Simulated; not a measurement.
Consider vertical energies of changing the electron count of CH₆OSeSi, SMILES CO[SiH2][SeH] (the Python package of the program (0.2.0)).

Script `ch6osesi.py`:
```python
'''Removing and adding an electron on CH6OSeSi at fixed geometry.'''

import dft


def single_point(molecule, charge=0, unpaired=0):
    calc = (
        molecule.calculation()
        .basis(gaussian='def2-SVPD')
        .functional('pbe')
    )
    if charge:
        calc = calc.charge(charge)
    if unpaired:
        calc = calc.spin('collinear', total=unpaired)
    report = calc.run().report
    if report['published_state_doubts']:
        print('  doubts:', report['published_state_doubts'])
    return report['free_energy_ev']

geometry_ang = [
    ('C', [0.4658, 1.6177, 0.3432]),
    ('O', [0.9136, 0.356, 0.4914]),
    ('Si', [-0.2628, -0.7534, -0.1836]),
    ('Se', [0.6294, -2.8703, 0.0737]),
    ('H', [0.2942, 1.9144, -0.7621]),
    ('H', [-0.5368, 1.821, 0.8865]),
    ('H', [1.1809, 2.3771, 0.7601]),
    ('H', [-1.4753, -0.6141, 0.5314]),
    ('H', [-0.4237, -0.4616, -1.559]),
    ('H', [-0.7023, -3.4379, -0.5787]),
]
ch6osesi = dft.Crystal.molecule()
for symbol, xyz in geometry_ang:
    ch6osesi = ch6osesi.atom(symbol, xyz)

# total-energy differences at one geometry
parent = single_point(ch6osesi, 0, 0)
cation = single_point(ch6osesi, 1, 1)
print(f'E(N)   = {parent:.5f} eV')
print(f'E(N-1) = {cation:.5f} eV  (1 unpaired)')
print(f'vertical ionisation energy {cation - parent:.3f} eV')
anion = single_point(ch6osesi, -1, 1)
print(f'E(N+1) = {anion:.5f} eV  (1 unpaired)')
print(f'vertical electron affinity {parent - anion:.3f} eV' + ('' if anion < parent else ' (unbound in this basis)'))
print(f'fundamental gap IP - EA = {cation + anion - 2 * parent:.3f} eV')
```

What does it cost to change the electron count at this fixed geometry?

At this unrelaxed geometry removing an electron costs 8.95 eV and an added one is unbound in this basis (by 0.71 eV).

What the script printed:

```console
$ python ch6osesi.py
E(N)   = -76379.60213 eV
E(N-1) = -76370.65327 eV  (1 unpaired)
vertical ionisation energy 8.949 eV
E(N+1) = -76378.88753 eV  (1 unpaired)
vertical electron affinity -0.715 eV (unbound in this basis)
fundamental gap IP - EA = 9.663 eV
```

Total energies depend on the basis set; only differences at equal settings carry meaning. The geometry is a force-field or estimated start, not a minimum of this method, and the basis set is short of its limit. All parts are taken at fixed geometry, without zero-point energy. At an unrelaxed start these energies can be a whole eV from those at the minimum, and a small affinity can change sign. A negative electron affinity means that the anion is unbound here; its size hangs on the basis and tends to about zero as the basis grows, and so does its part in any gap built on it. Timing: 77 s on 1 thread of Arm Neoverse V1 (shared host), peak memory 0.52 GiB.
